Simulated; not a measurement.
# Rb2Zn: one candidate structure

Where does Rb2Zn go from the start given, TbCd2 type (P6/mmm, No. 191)?

Method: DFT PBE, scalar-relativistic, plane waves, PAW.

## 1. The starting structure

Symmetry: P6/mmm, No. 191, hexagonal system. Conventional cell: a = 5.267 Å, b = 5.267 Å, c = 3.705 Å, α = 90.00°, β = 90.00°, γ = 120.00°. Around Rb (site symmetry -6m2) lie 3 Rb at 3.04 Å. Zn (site symmetry 6/mmm) has 12 Rb at 3.56 Å and 2 Zn at 3.70 Å as nearest neighbours.

As a file:

```cif
data_structure
_symmetry_space_group_name_H-M 'P 1'
_symmetry_Int_Tables_number 1
_cell_length_a 5.2671
_cell_length_b 5.2671
_cell_length_c 3.7047
_cell_angle_alpha 90.000
_cell_angle_beta 90.000
_cell_angle_gamma 120.000
_cell_volume 89.01
loop_
_atom_site_label
_atom_site_type_symbol
_atom_site_fract_x
_atom_site_fract_y
_atom_site_fract_z
_atom_site_occupancy
Rb1 Rb 0.33333 0.66667 0.50000 1
Rb2 Rb 0.66667 0.33333 0.50000 1
Zn1 Zn 0.00000 0.00000 0.00000 1
```

## 2. Quick check of gap, pressure and forces

Contents of input.yaml:

```yaml
crystal:
  lattice:
    - [5.2671402334, 0.0, 0.0]
    - [-2.6335701167, 4.5614772474, 0.0]
    - [0.0, 0.0, 3.7047178784]
  atoms:
    - { symbol: Rb, position: [0.3333333333, 0.6666666667, 0.5] }
    - { symbol: Rb, position: [0.6666666667, 0.3333333333, 0.5] }
    - { symbol: Zn, position: [0.0, 0.0, 0.0] }
basis:
  ecutwfc: 420
kpoints:
  mp_grid: { grid: [6, 6, 6] }
hamiltonian:
  xc: pbe
scf:
  occupations: { method: gaussian, width: 0.1 }
  lower_state_search: "off"
output:
  forces: true
  stress: true
  eigenvalues: true
```

Launch:

```bash
dft run input.yaml --threads 1 --pin off --max-ram 2560MiB --backend cpu --events-out ev --progress --plain --runs-dir out
```

The log of the run:

```text
[... 34 lines left out ...]
SCF 1 converged in 8 iterations: F = -9851.594431 eV  dr2 = 1.44e-8
SCF converged after 8 iterations
Free energy (F): -9851.594431 eV
Harris-Foulkes:  -9851.594431 eV  (|F-HF|=5.48e-10)
Internal energy: -9851.570496 eV  (E = F + TS)
E sigma→0 (E₀):  -9851.582464 eV
Entropy (-TS):   -0.023935 eV (-7.978 meV/atom)
Fermi energy:    8.126885 eV
--- Per-component energies (eV) ---
  E_band       = -110.362549
  E_kinetic    = 521.244587
  E_local      = -2885.681868  (includes V_loc(G=0)·N_el)
  E_nonlocal   = 957.846472
  E_hartree    = 1044.554818
  E_xc         = -400.199538
  E_vxc        = -328.167880  (∫ρ·V_xc dr)
  E_paw        = -7060.319285  (= ΣΔE_a)
  E_vpaw       = -464.712037  (= ΣTr[D̂ρ^β])
  E_aug_tail   = -0.000363  (compensation charges beyond the density's cutoff)
  E_ewald      = -2029.015319
  E_smearing   = -0.023935  (= −TS)
  E_closure    = 0.000000  (closes the sum)
  Σ components = -9851.594431   (vs F -9851.594431, Δ=0.00e0)
--- Forces (eV/Å), atoms counted from 1 ---
  atom   1  Rb     0.00000000     0.00000000     0.00000000
  atom   2  Rb    -0.00000000     0.00000000     0.00000000
  atom   3  Zn     0.00000000     0.00000000     0.00000000
  max |Σ_I F_I| component: 4.63e-18 eV/Å
--- Stress (GPa, compression-positive) ---
       10.183535       0.000000       0.000000
        0.000000      10.183535       0.000000
        0.000000       0.000000       5.021593
  P = ⅓ Tr σ = 8.4629 GPa (84.629 kbar)
--- Band table (eV; the first three rows and the last of 28) ---
  k-point 0: bands = ["-21.0822", "-20.4405", "-5.8990", "-5.8990", "-4.7492", "-4.1768", "-4.1768", "-4.1563", "0.7934", "0.8230", "0.8230", "0.8662", "0.8662", "2.8071", "8.7635", "8.7635", "9.2104", "11.7046", "12.8692"]
  k-point 1: bands = ["-21.0649", "-20.4263", "-5.8679", "-5.8679", "-5.0015", "-4.3273", "-4.1551", "-4.1551", "0.8172", "0.8172", "0.8282", "0.8562", "0.8562", "3.2082", "8.9185", "8.9185", "9.5472", "11.3085", "11.3085"]
  k-point 2: bands = ["-21.0299", "-20.3977", "-5.8046", "-5.8046", "-5.4561", "-4.6497", "-4.1112", "-4.1112", "0.8048", "0.8048", "0.8364", "0.8364", "0.8945", "4.2417", "8.1691", "9.3027", "9.3027", "9.9983", "9.9983"]
  k-point 27: bands = ["-20.7090", "-20.7090", "-6.0709", "-5.2385", "-5.2385", "-4.9386", "-4.9386", "-3.6833", "0.8239", "0.8239", "0.8246", "0.8246", "0.9151", "4.6194", "7.3790", "8.3437", "8.3437", "11.3702", "12.1836"]
```

It took 3.3 s on 1 thread of Arm Neoverse V2, shared host; peak memory 0.34 GiB.

Read-out: pressure 8.5 GPa, largest force 0.00 eV/Å, gap on this mesh none (metal). Stress or forces are large, so a loose relaxation on a coarse mesh comes first.

## 3. Coarse relaxation

Changes to input.yaml since step 2:

```diff
@@ -22 +22,6 @@
   eigenvalues: true
+relax:
+  adjacent_minimum: "off"
+  f_tol: 0.04
+  max_steps: 70
+  cell: { stress_tol: 0.4 }
```

Launch:

```bash
dft run input.yaml --threads 1 --pin off --max-ram 2560MiB --backend cpu --events-out ev --progress --plain --runs-dir out
```

The log of the run:

```text
Warning: RAYON_NUM_THREADS=1 ignored (pool sized by the plan → 1); use --threads N
Engine: dft, aarch64-unknown-linux-gnu
Pseudopotentials: kind: paw
Pseudopotential: Rb, paw, valence charge 9, recommended cutoff 420 eV (normal), Rb.paw
Pseudopotential: Zn, paw, valence charge 12, recommended cutoff 420 eV (normal), Zn.paw
Functional definition: PBE
  parameter kappa = 0.804
  parameter beta = 0.06672455060314922
  exchange = pbe_x(kappa = kappa, mu = beta*pi^2/3)
  correlation = pbe_c(beta = beta)
Crystal: 3 atoms, lattice volume = 89.009 Å³
Basis set: ecut = 420 eV, 1747 PW (Γ), exchange–correlation on 72×72×50 points (8 copies of the dense FFT grid, shifted against one another)
Bands: 19, of which v1, the nominal top of the filled ones, is band 15 counted from 1 (14 counted from 0)
Symmetry: 24 space group operations
Space group: P6/mmm (ITA 191), of the structure as read, at distance tolerance 4.5e-5 Å
k-points: 28 of 216
Non-local potential: Rb, projectors of the file, l = 0: 3, l = 1: 2, l = 2: 2
Non-local potential: Zn, projectors of the file, l = 0: 2, l = 1: 2, l = 2: 3, l = 3: 1
PAW form: soft (Blöchl's): semilocal exchange-correlation on the pseudo side does not see the compensation charge
PAW one-centre angular grid: Rb, 110 points (default); XC on 64 Gauss nodes
PAW one-centre angular grid: Zn, 590 points (default); XC on 64 Gauss nodes
Initial density: superposition of atomic densities (neutral atoms: chi_scale 0, normalization atom), corrected by the library's trained network
Initial wavefunctions: pseudopotential atomic-orbital guess
Functional: x = pbe(κ = 0.804, μ = 0.2195149727645171), c = pbe(β = 0.06672455060314922)
SCF iter   1: F=—  HF=-9851.596927 eV  |F-HF|=—  |Δ(HF+E_count)|=         —  Δρ=3.10e-3  dr2=1.30e-2  ethr=1.77e-3  ⟨swp⟩=7.6  Hψ=2954  notcnv=0
preconditioner: auto → Kerker (q_TF=auto, 2.276 Å⁻¹)  [metal: Δε(μ)=0.055 eV  Ē_g=11.042 eV  σ=0.100 eV  W_gap=0.30  n_scr=20 (ndim 8)  ℏωp=20.1 eV  f_vac=0.000  D(μ)=4.73/eV (n_scr^D=44)]
SCF iter   2: F=—  HF=-9851.595255 eV  |F-HF|=—  |Δ(HF+E_count)|=   1.67e-3  Δρ=1.69e-3  dr2=4.75e-3  ethr=4.32e-5  ⟨swp⟩=2.1  Hψ=990  notcnv=0
SCF iter   3: F=—  HF=-9851.594548 eV  |F-HF|=—  |Δ(HF+E_count)|=   7.07e-4  Δρ=6.19e-4  dr2=5.30e-4  ethr=1.58e-5  ⟨swp⟩=2.8  Hψ=919  notcnv=0  defer=1
SCF iter   4: F=—  HF=-9851.594535 eV  |F-HF|=—  |Δ(HF+E_count)|=   1.28e-5  Δρ=6.12e-4  dr2=2.32e-4  ethr=1.77e-6  ⟨swp⟩=2.0  Hψ=745  notcnv=0  defer=1
SCF iter   5: F=—  HF=-9851.594474 eV  |F-HF|=—  |Δ(HF+E_count)|=   6.06e-5  Δρ=1.39e-4  dr2=2.31e-5  ethr=7.74e-7  ⟨swp⟩=2.0  Hψ=670  notcnv=0  defer=1
SCF iter   6: F=—  HF=-9851.594431 eV  |F-HF|=—  |Δ(HF+E_count)|=   4.38e-5  Δρ=5.81e-5  dr2=2.84e-6  ethr=7.70e-8  ⟨swp⟩=2.9  Hψ=895  notcnv=0  defer=1
SCF iter   7: F=—  HF=-9851.594431 eV  |F-HF|=—  |Δ(HF+E_count)|=   7.19e-7  Δρ=1.14e-5  dr2=2.01e-7  ethr=9.45e-9  ⟨swp⟩=3.0  Hψ=907  notcnv=0  defer=1
SCF iter   8: F=-9851.594431 eV  HF=-9851.594431 eV  |F-HF|=5.51e-10  |Δ(HF+E_count)|=   1.40e-8  Δρ=2.97e-6  dr2=1.44e-8  ethr=3.33e-10  ⟨swp⟩=5.1  Hψ=2267  notcnv=0
the search or the solves at the SCF's close seem to have found levels that the self-consistency loop had missed (the run counts 1). By its estimate they hold under 1e-12 electrons; where the run keeps them, the occupations were computed again with them
SCF 1 converged in 8 iterations: F = -9851.594431 eV  dr2 = 1.44e-8
relax step   1: F+E_penalty+E_count = -9851.59443128 eV  Δ(F+E_penalty+E_count) = +0.000e0 eV  max|allowed force component| = 3.701e-17 eV/Å  Δτ_max = 0.0000 Å  P = +8.463 GPa  Ω = 89.009 Å³  (8 SCF iters, dr2 threshold 1.00e-7 eV, accepted)
Crystal: 3 atoms, lattice volume = 100.105 Å³
Basis set: ecut = 420 eV, 1963 PW (Γ), exchange–correlation on 72×72×50 points (8 copies of the dense FFT grid, shifted against one another)
Initial density: handed on by an earlier stage of this run
Initial wavefunctions: those handed on with the density
iter 1 solved again at ethr=1.24e-4 eV; its pass at ethr=3.10e-3 eV (dr2=3.73e-2 eV) is discarded
SCF iter   1: F=—  HF=-9852.122842 eV  |F-HF|=—  |Δ(HF+E_count)|=         —  Δρ=6.11e-3  dr2=3.79e-2  ethr=1.24e-4  ⟨swp⟩=1.3  Hψ=3631  notcnv=0
preconditioner: auto → Kerker (q_TF=auto, 2.232 Å⁻¹)  [metal: Δε(μ)=0.008 eV  Ē_g=11.075 eV  σ=0.100 eV  W_gap=0.05  n_scr=20 (ndim 8)  ℏωp=18.9 eV  f_vac=0.000  D(μ)=4.33/eV (n_scr^D=32)]
SCF iter   2: F=—  HF=-9852.113569 eV  |F-HF|=—  |Δ(HF+E_count)|=   9.27e-3  Δρ=1.91e-3  dr2=4.16e-3  ethr=1.24e-4  ⟨swp⟩=2.0  Hψ=708  notcnv=0
SCF iter   3: F=—  HF=-9852.111281 eV  |F-HF|=—  |Δ(HF+E_count)|=   2.29e-3  Δρ=1.45e-3  dr2=3.55e-3  ethr=1.39e-5  ⟨swp⟩=2.0  Hψ=898  notcnv=0
SCF iter   4: F=—  HF=-9852.110096 eV  |F-HF|=—  |Δ(HF+E_count)|=   1.18e-3  Δρ=5.32e-4  dr2=1.71e-4  ethr=1.18e-5  ⟨swp⟩=2.0  Hψ=731  notcnv=0
SCF iter   5: F=—  HF=-9852.110116 eV  |F-HF|=—  |Δ(HF+E_count)|=   2.05e-5  Δρ=1.25e-4  dr2=1.92e-5  ethr=5.70e-7  ⟨swp⟩=2.0  Hψ=729  notcnv=0
SCF iter   6: F=—  HF=-9852.110114 eV  |F-HF|=—  |Δ(HF+E_count)|=   2.11e-6  Δρ=4.51e-5  dr2=2.36e-6  ethr=6.41e-8  ⟨swp⟩=2.7  Hψ=882  notcnv=0
SCF iter   7: F=-9852.110114 eV  HF=-9852.110114 eV  |F-HF|=4.05e-9  |Δ(HF+E_count)|=   1.47e-7  Δρ=1.07e-5  dr2=1.17e-7  ethr=1.00e-9  ⟨swp⟩=6.1  Hψ=3417  notcnv=0
SCF 2 converged in 7 iterations: F = -9852.110114 eV  dr2 = 1.17e-7
relax step   2: F+E_penalty+E_count = -9852.11011444 eV  Δ(F+E_penalty+E_count) = -5.157e-1 eV  max|allowed force component| = 7.401e-17 eV/Å  Δτ_max = 0.0000 Å  P = +5.498 GPa  Ω = 100.105 Å³  energy of the carried Pulay correction = -8.886e-4 eV  (7 SCF iters, dr2 threshold 3.00e-7 eV, accepted)
Crystal: 3 atoms, lattice volume = 112.730 Å³
Basis set: ecut = 420 eV, 2245 PW (Γ), exchange–correlation on 72×72×50 points (8 copies of the dense FFT grid, shifted against one another)
iter 1 solved again at ethr=1.21e-4 eV; its pass at ethr=3.10e-3 eV (dr2=3.64e-2 eV) is discarded
SCF iter   1: F=—  HF=-9852.477956 eV  |F-HF|=—  |Δ(HF+E_count)|=         —  Δρ=5.28e-3  dr2=3.66e-2  ethr=1.21e-4  ⟨swp⟩=1.2  Hψ=3516  notcnv=0
preconditioner: auto → Kerker (q_TF=auto, 2.188 Å⁻¹)  [metal: Δε(μ)=0.006 eV  Ē_g=10.937 eV  σ=0.100 eV  W_gap=0.03  n_scr=26 (ndim 8)  ℏωp=17.8 eV  f_vac=0.000  D(μ)=3.08/eV (n_scr^D=26)]
SCF iter   2: F=—  HF=-9852.469291 eV  |F-HF|=—  |Δ(HF+E_count)|=   8.67e-3  Δρ=1.57e-3  dr2=4.89e-3  ethr=1.21e-4  ⟨swp⟩=2.1  Hψ=709  notcnv=0
SCF iter   3: F=—  HF=-9852.467138 eV  |F-HF|=—  |Δ(HF+E_count)|=   2.15e-3  Δρ=1.20e-3  dr2=3.55e-3  ethr=1.63e-5  ⟨swp⟩=2.0  Hψ=913  notcnv=0
SCF iter   4: F=—  HF=-9852.466007 eV  |F-HF|=—  |Δ(HF+E_count)|=   1.13e-3  Δρ=4.28e-4  dr2=1.77e-4  ethr=1.18e-5  ⟨swp⟩=2.0  Hψ=729  notcnv=0
SCF iter   5: F=—  HF=-9852.466031 eV  |F-HF|=—  |Δ(HF+E_count)|=   2.35e-5  Δρ=9.53e-5  dr2=1.75e-5  ethr=5.90e-7  ⟨swp⟩=2.0  Hψ=797  notcnv=0
SCF iter   6: F=—  HF=-9852.466027 eV  |F-HF|=—  |Δ(HF+E_count)|=   4.01e-6  Δρ=3.52e-5  dr2=2.93e-6  ethr=5.83e-8  ⟨swp⟩=2.0  Hψ=748  notcnv=0
SCF iter   7: F=-9852.466026 eV  HF=-9852.466026 eV  |F-HF|=7.55e-9  |Δ(HF+E_count)|=   1.52e-7  Δρ=1.32e-5  dr2=2.38e-7  ethr=1.00e-9  ⟨swp⟩=6.2  Hψ=3457  notcnv=0
SCF 3 converged in 7 iterations: F = -9852.466026 eV  dr2 = 2.38e-7
relax step   3: F+E_penalty+E_count = -9852.46602648 eV  Δ(F+E_penalty+E_count) = -3.559e-1 eV  max|allowed force component| = 6.168e-18 eV/Å  Δτ_max = 0.0000 Å  P = +3.229 GPa  Ω = 112.730 Å³  energy of the carried Pulay correction = -1.781e-3 eV  (7 SCF iters, dr2 threshold 3.00e-7 eV, accepted)
[... 12 lines left out ...]
relax step   4: F+E_penalty+E_count = -9852.67084771 eV  Δ(F+E_penalty+E_count) = -2.048e-1 eV  max|allowed force component| = 2.220e-16 eV/Å  Δτ_max = 0.0000 Å  P = +1.416 GPa  Ω = 126.471 Å³  energy of the carried Pulay correction = -2.636e-3 eV  (7 SCF iters, dr2 threshold 3.00e-7 eV, accepted)
[... 12 lines left out ...]
relax step   5: F+E_penalty+E_count = -9852.73054988 eV  Δ(F+E_penalty+E_count) = -5.970e-2 eV  max|allowed force component| = 3.701e-17 eV/Å  Δτ_max = 0.0000 Å  P = -0.034 GPa  Ω = 139.679 Å³  energy of the carried Pulay correction = -3.364e-3 eV  (7 SCF iters, dr2 threshold 3.00e-7 eV, accepted)
[... 13 lines left out ...]
relax step   6: F+E_penalty+E_count = -9852.79431067 eV  Δ(F+E_penalty+E_count) = -6.376e-2 eV  max|allowed force component| = 5.551e-17 eV/Å  Δτ_max = 0.0000 Å  P = +0.780 GPa  Ω = 139.679 Å³  stress off target by 9.77e-1 GPa  SCF on the basis re-selected at this cell (its energy is not comparable with the rows above)  (8 SCF iters)
[... 13 lines left out ...]
relax step   7: F+E_penalty+E_count = -9852.82687699 eV  Δ(F+E_penalty+E_count) = -3.257e-2 eV  max|allowed force component| = 5.551e-17 eV/Å  Δτ_max = 0.0000 Å  P = +0.436 GPa  Ω = 147.636 Å³  energy of the carried Pulay correction = -4.378e-4 eV  (7 SCF iters, dr2 threshold 3.00e-7 eV, accepted)
[... 12 lines left out ...]
relax step   8: F+E_penalty+E_count = -9852.84785197 eV  Δ(F+E_penalty+E_count) = -2.097e-2 eV  max|allowed force component| = 1.110e-16 eV/Å  Δτ_max = 0.0000 Å  P = +0.076 GPa  Ω = 160.552 Å³  energy of the carried Pulay correction = -1.408e-3 eV  (7 SCF iters, dr2 threshold 3.00e-7 eV, accepted)
iter 1 solved again at ethr=6.71e-7 eV; its pass at ethr=3.10e-3 eV (dr2=2.01e-4 eV) is discarded
SCF iter   1: F=—  HF=-9852.836898 eV  |F-HF|=—  |Δ(HF+E_count)|=         —  Δρ=5.16e-4  dr2=1.68e-5  ethr=6.71e-7  ⟨swp⟩=3.1  Hψ=4331  notcnv=0
preconditioner: auto → Kerker (q_TF=auto, 2.063 Å⁻¹)  [metal: Δε(μ)=0.020 eV  Ē_g=10.484 eV  σ=0.100 eV  W_gap=0.11  n_scr=26 (ndim 8)  ℏωp=14.9 eV  f_vac=0.000  D(μ)=3.55/eV (n_scr^D=26)]
SCF iter   2: F=—  HF=-9852.845885 eV  |F-HF|=—  |Δ(HF+E_count)|=   8.99e-3  Δρ=2.69e-4  dr2=6.64e-6  ethr=5.60e-8  ⟨swp⟩=2.0  Hψ=901  notcnv=0
SCF iter   3: F=—  HF=-9852.848653 eV  |F-HF|=—  |Δ(HF+E_count)|=   2.77e-3  Δρ=5.70e-5  dr2=8.59e-7  ethr=2.21e-8  ⟨swp⟩=2.6  Hψ=901  notcnv=0
SCF iter   4: F=—  HF=-9852.848766 eV  |F-HF|=—  |Δ(HF+E_count)|=   1.13e-4  Δρ=1.46e-5  dr2=2.14e-7  ethr=2.86e-9  ⟨swp⟩=2.0  Hψ=728  notcnv=0
SCF iter   5: F=—  HF=-9852.848771 eV  |F-HF|=—  |Δ(HF+E_count)|=   4.12e-6  Δρ=4.72e-6  dr2=6.98e-8  ethr=7.15e-10  ⟨swp⟩=2.0  Hψ=686  notcnv=0
SCF iter   6: F=—  HF=-9852.848771 eV  |F-HF|=—  |Δ(HF+E_count)|=   4.99e-7  Δρ=1.60e-6  dr2=1.47e-8  ethr=2.33e-10  ⟨swp⟩=1.9  Hψ=584  notcnv=0
SCF iter   7: F=—  HF=-9852.848771 eV  |F-HF|=—  |Δ(HF+E_count)|=   3.77e-8  Δρ=5.90e-7  dr2=3.12e-9  ethr=4.89e-11  ⟨swp⟩=1.9  Hψ=581  notcnv=0
SCF iter   8: F=-9852.848771 eV  HF=-9852.848771 eV  |F-HF|=0.00e0  |Δ(HF+E_count)|=  9.09e-12  Δρ=8.47e-8  dr2=2.18e-11  ethr=6.40e-12  ⟨swp⟩=4.5  Hψ=1883  notcnv=0
SCF 9 converged in 8 iterations: F = -9852.848771 eV  dr2 = 2.18e-11
relax step   9: F+E_penalty+E_count = -9852.84877105 eV  Δ(F+E_penalty+E_count) = -9.191e-4 eV  max|allowed force component| = 1.110e-16 eV/Å  Δτ_max = 0.0000 Å  P = +0.070 GPa  Ω = 160.552 Å³  stress off target by 7.25e-2 GPa  SCF on the basis re-selected at this cell (its energy is not comparable with the rows above)  (8 SCF iters)
basis re-selected at this cell: Δ(F+E_penalty+E_count) = -9.191e-4 eV, ΔP = -0.006 GPa vs the last step (what re-selecting the basis moved, of the pressure what is left beyond the Pulay correction that the steps carried, after the strain that the cell walked since its last selection, with what the two solves' SCF thresholds leave and, on support functions, any second-order correction that the steps lacked; it is no measure of the basis error at this ecutwfc). This SCF's stress stands 7.25e-2 GPa from its target on what of the cell is left free (relax.cell.stress_tol is 4.00e-1 GPa) and its largest allowed force component is 1.11e-16 eV/Å (relax.f_tol is 4.00e-2 eV/Å): within both
SCF converged after 8 iterations
Free energy (F): -9852.848771 eV
Harris-Foulkes:  -9852.848771 eV  (|F-HF|=0.00e0)
Internal energy: -9852.831050 eV  (E = F + TS)
E sigma→0 (E₀):  -9852.839911 eV
Entropy (-TS):   -0.017721 eV (-5.907 meV/atom)
Fermi energy:    3.580722 eV
--- Per-component energies (eV) ---
  E_band       = -242.496748
  E_kinetic    = 511.457887
  E_local      = -3468.984476  (includes V_loc(G=0)·N_el)
  E_nonlocal   = 960.014268
  E_hartree    = 1272.233328
  E_xc         = -394.684793
  E_vxc        = -320.585079  (∫ρ·V_xc dr)
  E_paw        = -7062.621623  (= ΣΔE_a)
  E_vpaw       = -468.865539  (= ΣTr[D̂ρ^β])
  E_aug_tail   = -0.000367  (compensation charges beyond the density's cutoff)
  E_ewald      = -1670.245275
  E_smearing   = -0.017721  (= −TS)
  E_closure    = -0.000000  (closes the sum)
  Σ components = -9852.848771   (vs F -9852.848771, Δ=0.00e0)
--- Forces (eV/Å), atoms counted from 1 ---
  atom   1  Rb    -0.00000000     0.00000000     0.00000000
  atom   2  Rb    -0.00000000    -0.00000000     0.00000000
  atom   3  Zn     0.00000000     0.00000000     0.00000000
  max |Σ_I F_I| component: 3.70e-17 eV/Å
--- Stress (GPa, compression-positive) ---
        0.072532       0.000000      -0.000000
        0.000000       0.072532      -0.000000
       -0.000000      -0.000000       0.063534
  P = ⅓ Tr σ = 0.0695 GPa (0.695 kbar)
--- Band table (eV; the first three rows and the last of 28) ---
  k-point 0: bands = ["-25.3750", "-25.3121", "-9.6512", "-9.6512", "-9.3341", "-9.2822", "-9.2822", "-9.2452", "-3.4556", "-3.4379", "-3.4379", "-3.4260", "-3.4260", "-0.5712", "3.8355", "4.0420", "4.0420", "5.8519", "6.0376"]
  k-point 1: bands = ["-25.3710", "-25.3085", "-9.6413", "-9.6413", "-9.4119", "-9.3116", "-9.2753", "-9.2753", "-3.4439", "-3.4377", "-3.4377", "-3.4311", "-3.4311", "-0.3422", "4.1590", "4.2214", "4.2214", "5.5128", "5.8516"]
  k-point 2: bands = ["-25.3631", "-25.3011", "-9.6213", "-9.6213", "-9.5617", "-9.4405", "-9.2615", "-9.2615", "-3.4413", "-3.4413", "-3.4373", "-3.4373", "-3.4212", "0.2674", "3.6958", "4.7093", "4.7093", "5.3536", "5.4597"]
  k-point 27: bands = ["-25.3284", "-25.3284", "-9.6615", "-9.5683", "-9.5683", "-9.4365", "-9.4365", "-9.2014", "-3.4465", "-3.4465", "-3.4354", "-3.4354", "-3.4102", "0.7767", "3.6336", "4.0482", "4.0482", "5.6633", "5.6633"]
--- Relaxed structure (7 steps of the walk, 7 accepted, 2 SCFs on fresh bases) ---
  F+E_penalty+E_count = -9852.84877105 eV   max|allowed force component| = 1.110e-16 eV/Å   (the final SCF, on the basis selected at the relaxed cell)
  cell:  # Å, volume = 160.5517 Å³
    - [6.65425256939036, 0.0, 0.0]
    - [-3.32712628469518, 5.762751768289925, 0.0]
    - [0.0, 0.0, 4.186834501457615]
  atoms:
    - { symbol: Rb, position: [0.33333333333333337, 0.6666666666666667, 0.49999999999999994] }
    - { symbol: Rb, position: [0.6666666666666666, 0.33333333333333337, 0.49999999999999994] }
    - { symbol: Zn, position: [6.402810483924851e-36, 1.8750507612038527e-34, 0.0] }
```

It took 34 s on 1 thread of Arm Neoverse V2, shared host; peak memory 0.41 GiB.

The steps of the relaxation:

| step | E - E(step 1) (eV/cell) | largest force component (eV/Å) | pressure (GPa) | volume (Å³) |
| --- | --- | --- | --- | --- |
| 1 | 0.0000 | 0.0000 | 8.46 | 89.01 |
| 2 | -0.5157 | 0.0000 | 5.50 | 100.10 |
| 3 | -0.8716 | 0.0000 | 3.23 | 112.73 |
| 4 | -1.0764 | 0.0000 | 1.42 | 126.47 |
| 5 | -1.1361 | 0.0000 | -0.03 | 139.68 |
| 6 | -1.1999 | 0.0000 | 0.78 | 139.68 |
| 7 | -1.2324 | 0.0000 | 0.44 | 147.64 |
| 8 | -1.2534 | 0.0000 | 0.08 | 160.55 |
| 9 | -1.2543 | 0.0000 | 0.07 | 160.55 |

Step 1 is the start. Steps 6, 9 each repeat the geometry before them on a plane-wave basis chosen anew, so the energy can jump there without any move.

|  | before | after | change |
| --- | --- | --- | --- |
| a (Å) | 5.267 | 6.654 | +26.3 % |
| b (Å) | 5.267 | 6.654 | +26.3 % |
| c (Å) | 3.705 | 4.187 | +13.0 % |
| volume (Å³/atom) | 29.67 | 53.52 | +80.4 % |
| shortest distance (Å) | 3.041 | 3.842 | +26.3 % |
| space group (0.01 Å) | P6/mmm | P6/mmm | same |

Forces and stress were held to the start's 24 operations: a distortion of lower symmetry was not tested.

(Part 1 of 2 ends here.)
